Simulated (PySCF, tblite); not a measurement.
# C₄H₁₃PSi₂: infrared bands, NMR shifts, electronic excitations, core binding energies and K edges in gas and solvents

Aim: compute the infrared bands, NMR shifts, electronic excitations, core binding energies and K edges of C₄H₁₃PSi₂ (`C=CC[Si@@H](C)P[SiH3]`), and see what a dielectric continuum does where one was used.

Computed with tblite 0.8.0 and PySCF 2.14.0, with density-fitted response routines of our own, on a single molecule, in the gas phase or a continuum. Atoms are numbered from 0 throughout.

## (1) The starting structure

20 atoms, charge 0, multiplicity 1; geometry from: force field or distance geometry start.

Bonds of the start (Å): C0–C1 1.34, C1–C2 1.51, C2–Si3 1.89, Si3–C4 1.85, Si3–P5 2.22, P5–Si6 2.20, C0–H7 1.08, C0–H8 1.08, C1–H9 1.08, C2–H10 1.09, C2–H11 1.10, Si3–H12 1.50, C4–H13 1.11, C4–H14 1.10, C4–H15 1.10, P5–H16 1.41, Si6–H17 1.48, Si6–H18 1.49, Si6–H19 1.49.

## (2) Optimising the geometry with GFN2-xTB

Job settings and geometry (Å):

```
{"job": {"kind": "relax", "xc": "GFN2-xTB", "basis": "xTB"}, "charge": 0, "multiplicity": 1}
C      2.316000    -1.422800    -1.062000
C      2.032100    -0.394500    -0.246900
C      1.019800    -0.461200     0.865300
Si    -0.415700     0.763300     0.703700
C      0.175200     2.508100     0.840300
P     -1.488100     0.526800    -1.227100
Si    -2.376500    -1.443500    -0.811100
H      1.788000    -2.362800    -0.987800
H      3.070600    -1.328100    -1.831500
H      2.600000     0.523200    -0.344900
H      1.521500    -0.264000     1.809200
H      0.597800    -1.474500     0.947600
H     -1.398800     0.511300     1.810300
H      0.877800     2.752900     0.022600
H     -0.662700     3.223000     0.781000
H      0.690900     2.682100     1.794300
H     -2.612300     1.322700    -0.918700
H     -3.315000    -1.792600    -1.905500
H     -3.126100    -1.391600     0.477900
H     -1.299700    -2.467000    -0.719600
```

Command:

```bash
OMP_NUM_THREADS=1 python probes_run.py task.json out
```

The driver reads the jobs from task.json and runs them one after another.

The program printed:

```text
step      E/eV     max force
  0    -574.80105    1.589
  1    -574.87756    0.992
  2    -574.90154    0.370
  3    -574.91182    0.263
  4    -574.92514    0.209
  5    -574.93089    0.220
  6    -574.93749    0.140
  7    -574.94038    0.136
  8    -574.94357    0.155
  9    -574.94615    0.151
 10    -574.94825    0.102
 11    -574.94989    0.125
 12    -574.95163    0.127
 13    -574.95358    0.108
 14    -574.95560    0.123
 15    -574.95747    0.105
 16    -574.95935    0.131
 17    -574.96150    0.135
 18    -574.96362    0.116
 19    -574.96534    0.098
 20    -574.96675    0.084
 21    -574.96819    0.113
 22    -574.96999    0.126
 23    -574.97213    0.130
 24    -574.97406    0.103
 25    -574.97539    0.075
 26    -574.97640    0.081
 27    -574.97743    0.083
 28    -574.97857    0.093
 29    -574.97966    0.094
 30    -574.98054    0.080
 31    -574.98126    0.069
 32    -574.98195    0.086
 33    -574.98268    0.077
 34    -574.98337    0.066
 35    -574.98394    0.059
 36    -574.98447    0.070
 37    -574.98510    0.085
 38    -574.98587    0.089
 39    -574.98669    0.088
 40    -574.98742    0.070
 41    -574.98802    0.062
 42    -574.98862    0.062
 43    -574.98926    0.068
 44    -574.98992    0.063
 45    -574.99059    0.065
 46    -574.99128    0.074
 47    -574.99205    0.063
 48    -574.99283    0.067
 49    -574.99353    0.058
 50    -574.99408    0.055
 51    -574.99451    0.050
 52    -574.99485    0.046
 53    -574.99510    0.034
 54    -574.99529    0.034
 55    -574.99547    0.031
 56    -574.99569    0.040
 57    -574.99594    0.037
 58    -574.99622    0.041
 59    -574.99649    0.053
 60    -574.99677    0.048
 61    -574.99705    0.046
 62    -574.99728    0.039
 63    -574.99746    0.026
 64    -574.99762    0.030
 65    -574.99782    0.035
 66    -574.99808    0.045
 67    -574.99834    0.039
 68    -574.99855    0.026
 69    -574.99875    0.038
 70    -574.99899    0.064
 71    -574.99932    0.070
 72    -574.99975    0.044
 73    -575.00007    0.047
 74    -575.00034    0.038
 75    -575.00064    0.054
 76    -575.00091    0.044
 77    -575.00105    0.027
 78    -575.00110    0.021
 79    -575.00114    0.014
 80    -575.00117    0.016
 81    -575.00123    0.019
 82    -575.00126    0.014
 83    -575.00128    0.014
 84    -575.00131    0.012
 85    -575.00134    0.015
 86    -575.00138    0.018
 87    -575.00141    0.017
 88    -575.00144    0.021
 89    -575.00147    0.021
 90    -575.00153    0.020
 91    -575.00159    0.024
 92    -575.00165    0.017
 93    -575.00169    0.014
 94    -575.00171    0.011
 95    -575.00173    0.014
 96    -575.00176    0.015
 97    -575.00179    0.018
 98    -575.00182    0.018
 99    -575.00184    0.013
100    -575.00186    0.013
101    -575.00189    0.014
102    -575.00192    0.016
103    -575.00193    0.014
104    -575.00195    0.011
105    -575.00197    0.014
106    -575.00200    0.013
107    -575.00202    0.011
108    -575.00203    0.007
```

Step by step: (not every step is listed)

```
step  energy from step 0 (eV)  largest force (eV/Å)
   0                   0.0000                1.5891
   1                  -0.0765                0.9918
   2                  -0.1005                0.3704
   3                  -0.1108                0.2627
   4                  -0.1241                0.2094
   5                  -0.1298                0.2197
   6                  -0.1364                0.1400
   7                  -0.1393                0.1359
   8                  -0.1425                0.1548
  17                  -0.1604                0.1346
  26                  -0.1753                0.0807
  35                  -0.1829                0.0586
  44                  -0.1889                0.0632
  53                  -0.1940                0.0337
  62                  -0.1962                0.0388
  71                  -0.1983                0.0701
  80                  -0.2001                0.0161
  89                  -0.2004                0.0206
  98                  -0.2008                0.0181
 103                  -0.2009                0.0143
 104                  -0.2009                0.0114
 105                  -0.2009                0.0142
 106                  -0.2009                0.0131
 107                  -0.2010                0.0106
 108                  -0.2010                0.0068
```

Close pairs (by a distance rule), those that changed most:

```
   bond  before (Å)  after (Å)  change (Å)
 Si3–C4       1.847      1.903      +0.056
 P5–H16       1.412      1.381      -0.030
Si6–H19       1.488      1.462      -0.027
 P5–Si6       2.201      2.227      +0.026
Si6–H18       1.492      1.467      -0.025
 C2–Si3       1.894      1.919      +0.025
Si3–H12       1.502      1.478      -0.024
 Si3–P5       2.221      2.242      +0.021
```

The final coordinates are the input of the step that follows.

## (3) Vibrational analysis with GFN2-xTB

Job settings and geometry (Å):

```
{"job": {"kind": "ir", "xc": "GFN2-xTB", "basis": "xTB"}, "charge": 0, "multiplicity": 1}
C      1.963678    -1.283503    -1.111593
C      1.984869    -0.405089    -0.124078
C      1.087799    -0.449543     1.059699
Si    -0.376453     0.765053     0.811368
C      0.217114     2.573362     0.813870
P     -1.204678     0.335954    -1.227653
Si    -2.309971    -1.567750    -0.893297
H      1.301176    -2.134232    -1.095884
H      2.609721    -1.197520    -1.968316
H      2.661940     0.438713    -0.165255
H      1.635929    -0.178654     1.961009
H      0.693329    -1.456869     1.192962
H     -1.333211     0.565797     1.920012
H      0.857543     2.768773    -0.041901
H     -0.623509     3.258576     0.756223
H      0.777067     2.809710     1.713419
H     -2.310053     1.149424    -1.069773
H     -3.277253    -1.698583    -1.982369
H     -3.020848    -1.623300     0.388296
H     -1.339338    -2.659640    -0.939775
```

The program printed:

```text
mode    cm-1     km/mol
  1      32.3      0.05
  2      41.4      0.67
  3      63.5      0.08
  4      70.7      0.28
  5      87.9      0.33
  6     103.9      0.31
  7     134.5      1.19
  8     151.4      0.88
  9     164.9      2.13
 10     278.6      7.45
 11     411.8      0.27
 12     436.2      1.12
 13     466.2     37.08
 14     503.7     40.96
 15     517.6     84.39
 16     576.3    163.81
 17     588.7     24.48
 18     623.1     67.99
 19     653.9     24.44
 20     706.8     23.59
 21     744.4    208.34
 22     756.6     66.58
 23     761.7    287.25
 24     772.4    135.27
 25     790.6    129.72
 26     801.4    112.84
 27     826.5    147.53
 28     831.3    184.23
 29     879.5      8.75
 30     955.7     18.80
 31    1017.8     11.47
 32    1048.2     23.12
 33    1181.0     47.20
 34    1202.7      3.62
 35    1295.8      4.01
 36    1362.7     14.93
 37    1411.1      4.91
 38    1465.8      2.74
 39    1475.2      0.57
 40    1480.7      0.36
 41    1704.8     21.87
 42    2119.1    262.24
 43    2221.3    254.92
 44    2260.2    130.63
 45    2267.8    227.97
 46    2321.6    193.80
 47    2985.7     39.81
 48    2991.0     23.15
 49    3034.0     17.28
 50    3040.2     16.91
 51    3041.3     25.69
 52    3050.2     40.74
 53    3093.2     27.99
 54    3124.5     49.90
```

The strongest bands and the atoms that carry them (share of the mass-weighted mode):

```
cm⁻¹  km/mol                                  atoms
 576   163.8                               H12 84 %
 744   208.3           H16 57 %, H18 15 %, H17 13 %
 762   287.2           H19 37 %, H17 27 %, H16 11 %
 831   184.2  H14 28 %, H15 23 %, C4 13 %, Si3 13 %
2119   262.2                               H12 96 %
2221   254.9                               H18 96 %
2268   228.0                     H19 74 %, H17 19 %
2322   193.8                               H16 93 %
```

## (4) Relaxing the molecule at PBE0-D3(BJ)/def2-SVP

Job settings and geometry (Å):

```
{"job": {"xc": "PBE0", "basis": "def2-SVP", "d3": "d3bj", "grid": 1, "shake": 0.01, "kind": "geom"}, "charge": 0, "multiplicity": 1}
C      1.984090    -1.309060    -1.107410
C      1.979190    -0.409620    -0.126230
C      1.067600    -0.451860     1.051050
Si    -0.343220     0.767310     0.807840
C      0.214300     2.566680     0.803320
P     -1.208590     0.340770    -1.230040
Si    -2.300390    -1.569750    -0.893050
H      1.316630    -2.128780    -1.100940
H      2.607890    -1.192110    -1.948970
H      2.659240     0.436280    -0.155230
H      1.627060    -0.181570     1.969830
H      0.699130    -1.455950     1.199660
H     -1.361490     0.576010     1.910420
H      0.840860     2.771540    -0.034900
H     -0.627960     3.247810     0.756480
H      0.776540     2.823770     1.720890
H     -2.308110     1.160540    -1.071830
H     -3.286510    -1.692740    -1.976540
H     -3.023000    -1.631130     0.390590
H     -1.364280    -2.652740    -0.934860
```

The program printed:

```text
step   0  E = -1079.62663336  max force = 0.023235
step   1  E = -1079.63460170  max force = 0.005527
step   2  E = -1079.63511486  max force = 0.001735
step   3  E = -1079.63519713  max force = 0.001183
step   4  E = -1079.63525881  max force = 0.001071
step   5  E = -1079.63528246  max force = 0.001279
step   6  E = -1079.63532168  max force = 0.000686
step   7  E = -1079.63534244  max force = 0.000615
step   8  E = -1079.63536568  max force = 0.000396
step   9  E = -1079.63537546  max force = 0.000376
optimisation converged
```

It took 6.9 min on 1 thread of Intel Xeon at 2.50GHz, shared host; peak memory 0.76 GiB.

Relaxation path:

```
step  energy from step 0 (eV)  largest force component (eV/Å)
   0                   0.0000                          1.1948
   1                  -0.2168                          0.2842
   2                  -0.2308                          0.0892
   3                  -0.2330                          0.0608
   4                  -0.2347                          0.0551
   5                  -0.2354                          0.0658
   6                  -0.2364                          0.0353
   7                  -0.2370                          0.0316
   8                  -0.2376                          0.0204
   9                  -0.2379                          0.0193
```

Close pairs (by a distance rule), those that changed most:

```
   bond  before (Å)  after (Å)  change (Å)
Si6–H19       1.432      1.494      +0.061
 P5–H16       1.381      1.431      +0.051
  C0–H8       1.054      1.092      +0.038
  C0–H7       1.057      1.094      +0.037
 C4–H13       1.066      1.100      +0.034
 P5–Si6       2.226      2.259      +0.032
Si6–H17       1.470      1.494      +0.024
Si6–H18       1.474      1.497      +0.023
```

The next job starts from the end point, and lists it.

```
                         at the end point                value
  point group (found at 0.08 Å tolerance)                   C1
rotational constants (GHz, main isotopes)  1.508, 1.086, 0.787
                        dipole moment (D)                 1.41
```

## (5) Shielding tensors: PBE0/pcSseg-1

Job settings and geometry (Å):

```
{"job": {"kind": "nmr", "xc": "PBE0", "basis": "pcSseg-1"}, "charge": 0, "multiplicity": 1}
C      2.098510    -1.416671    -1.069304
C      2.047668    -0.517232    -0.083311
C      1.085567    -0.533342     1.057214
Si    -0.232374     0.823256     0.891871
C      0.549654     2.530564     0.937178
P     -1.248099     0.558287    -1.121798
Si    -2.161476    -1.461625    -0.689379
H      1.434109    -2.286253    -1.086276
H      2.806377    -1.314607    -1.895000
H      2.739109     0.334457    -0.120355
H      1.601355    -0.358277     2.018580
H      0.581014    -1.510765     1.136670
H     -1.212603     0.685112     2.017721
H      1.257926     2.656795     0.104516
H     -0.217498     3.315352     0.849297
H      1.089600     2.688252     1.884603
H     -2.424974     1.270444    -0.726412
H     -3.296674    -1.687810    -1.634271
H     -2.663962    -1.610144     0.713394
H     -1.126865    -2.512120    -0.927700
```

Level: GIAO PBE0/pcSseg-1 NMR shielding, non-relativistic, gas phase.

The program printed:

```text
coarse grid: 17280 points
cycle   1  E = -1079.8653308244  dE =  2.021e-01  |g| = 4.472e-01  |ddm| = 3.898e+00
cycle   2  E = -1079.8546846065  dE =  1.065e-02  |g| = 4.877e-01  |ddm| = 8.691e-01
cycle   3  E = -1079.9189835275  dE = -6.430e-02  |g| = 2.918e-02  |ddm| = 5.085e-01
cycle   4  E = -1079.9192093608  dE = -2.258e-04  |g| = 9.309e-03  |ddm| = 5.436e-02
cycle   5  E = -1079.9192331959  dE = -2.384e-05  |g| = 3.572e-03  |ddm| = 1.877e-02
cycle   6  E = -1079.9192367203  dE = -3.524e-06  |g| = 8.765e-04  |ddm| = 5.046e-03
final grid: 150448 points
cycle   7  E = -1079.9598336548  dE = -2.900e-05  |g| = 7.264e-03  |ddm| = 2.901e-02
cycle   8  E = -1079.9598291432  dE =  4.512e-06  |g| = 8.330e-03  |ddm| = 1.516e-02
cycle   9  E = -1079.9598477394  dE = -1.860e-05  |g| = 4.908e-04  |ddm| = 8.341e-03
cycle  10  E = -1079.9598477778  dE = -3.842e-08  |g| = 3.068e-04  |ddm| = 7.666e-04
cycle  11  E = -1079.9598478022  dE = -2.442e-08  |g| = 5.644e-05  |ddm| = 2.769e-04
cycle  12  E = -1079.9598478030  dE = -7.453e-10  |g| = 1.778e-05  |ddm| = 6.710e-05
converged SCF energy = -1079.9598478030

GIAO shielding tensors (ppm)
atom      isotropic    diamagn.    paramagn.     s11        s22        s33       span
  0 C       60.589     255.293    -194.704    -54.149     81.416    154.500    208.649
  1 C       44.025     258.681    -214.656    -79.158     49.856    161.377    240.535
  2 C      161.856     255.147     -93.291    147.961    157.153    180.454     32.493
  3 Si     357.637     882.660    -525.023    325.412    358.450    389.049     63.637
  4 C      186.382     254.830     -68.447    179.667    183.327    196.153     16.487
  5 P      632.857     970.199    -337.342    564.294    610.500    723.776    159.482
  6 Si     424.599     880.400    -455.801    387.728    422.493    463.577     75.849
  7 H       25.896      32.352      -6.456     21.896     25.463     30.331      8.435
  8 H       25.974      29.122      -3.147     22.758     25.103     30.063      7.305
  9 H       25.442      32.001      -6.558     22.628     24.893     28.807      6.179
 10 H       29.538      31.319      -1.782     25.725     27.117     35.771     10.047
 11 H       29.611      33.922      -4.311     26.673     28.500     33.660      6.987
 12 H       26.613      31.407      -4.794     23.344     25.017     31.478      8.134
 13 H       30.774      31.997      -1.223     26.357     29.363     36.602     10.245
 14 H       30.940      29.973       0.967     26.020     28.899     37.901     11.882
 15 H       30.976      29.806       1.171     26.185     27.804     38.940     12.755
 16 H       30.676      30.941      -0.265     24.665     27.686     39.677     15.012
 17 H       27.098      28.696      -1.597     23.357     24.363     33.576     10.219
 18 H       27.145      29.581      -2.436     23.511     25.482     32.442      8.931
 19 H       27.219      30.762      -3.543     23.153     26.544     31.960      8.806
```

Run time: 1.9 min. Hardware: 1 thread of Intel Xeon at 2.50GHz, shared host; peak memory 0.98 GiB.

Shifts follow as δ = σ(reference) − σ, with reference shieldings (ppm) from runs at the same level and on the same kind of geometry: 1H TMS 31.27, 13C TMS 184.4, 29Si TMS 352.0, 31P H3PO4 310.1. The references are single molecules in the gas phase, so shifts against H2O, NH3, PH3, H3PO4 or CFCl3 are not on the usual liquid scales and can be off by tens of ppm. Atoms listed in one row are averaged.

```
        atoms                                  environment  σ (ppm)  δ (ppm)  δ scaled to CDCl3
           C1                                    alkene CH     44.0    140.4              135.8
           C0                         terminal =CH2 carbon     60.6    123.8              119.7
           C2                 allylic sp3 CH2 bonded to Si    161.9     22.6               21.4
           C4                   methyl carbon bonded to Si    186.4     -2.0               -2.4
           H9                     hydrogen on an alkene CH    25.44     5.82               5.74
           H7           hydrogen on a terminal =CH2 carbon    25.90     5.37               5.31
           H8           hydrogen on a terminal =CH2 carbon    25.97     5.29               5.23
          H12       hydrogen on a silicon bonded to 2 C, P    26.61     4.65                  –
H17, H18, H19            hydrogen on a silicon bonded to P    27.15     4.11                  –
          H10  hydrogen on an allylic sp3 CH2 bonded to Si    29.54     1.73               1.86
          H11  hydrogen on an allylic sp3 CH2 bonded to Si    29.61     1.66               1.79
          H16      hydrogen on a phosphorus bonded to 2 Si    30.68     0.59                  –
H13, H14, H15     hydrogen on a methyl carbon bonded to Si    30.90     0.37               0.57
          Si3                  silicon bonded to 2 C, P, H    357.6     -5.6                  –
          Si6                     silicon bonded to P, 3 H    424.6    -72.6                  –
           P5                 phosphorus bonded to 2 Si, H    632.9   -322.7                  –
```

The scaled column applies a straight-line fit of computed shieldings to shifts measured in CDCl3 (root-mean-square error 0.21 ppm for H, 2.0 ppm for C).

Charges from the same density, by scheme (e):

```
atoms  Mulliken    IAO  Hirshfeld  ESP fit
   C0     -0.17  -0.32      -0.11    -0.57
   C1     -0.25  -0.13      -0.04     0.01
   C2     -0.49  -0.53      -0.16    -0.44
  Si3      0.56   0.76       0.32     0.70
   C4     -0.62  -0.71      -0.21    -0.72
   P5     -0.34  -0.23      -0.07    -0.40
  Si6      0.29   0.39       0.24     0.36
```

Mayer bond orders: C0–C1 1.97, C1–C2 1.03, C2–Si3 0.88, Si3–C4 0.97, Si3–P5 0.97, P5–Si6 0.94.

(Part 1 of 3 ends here.)
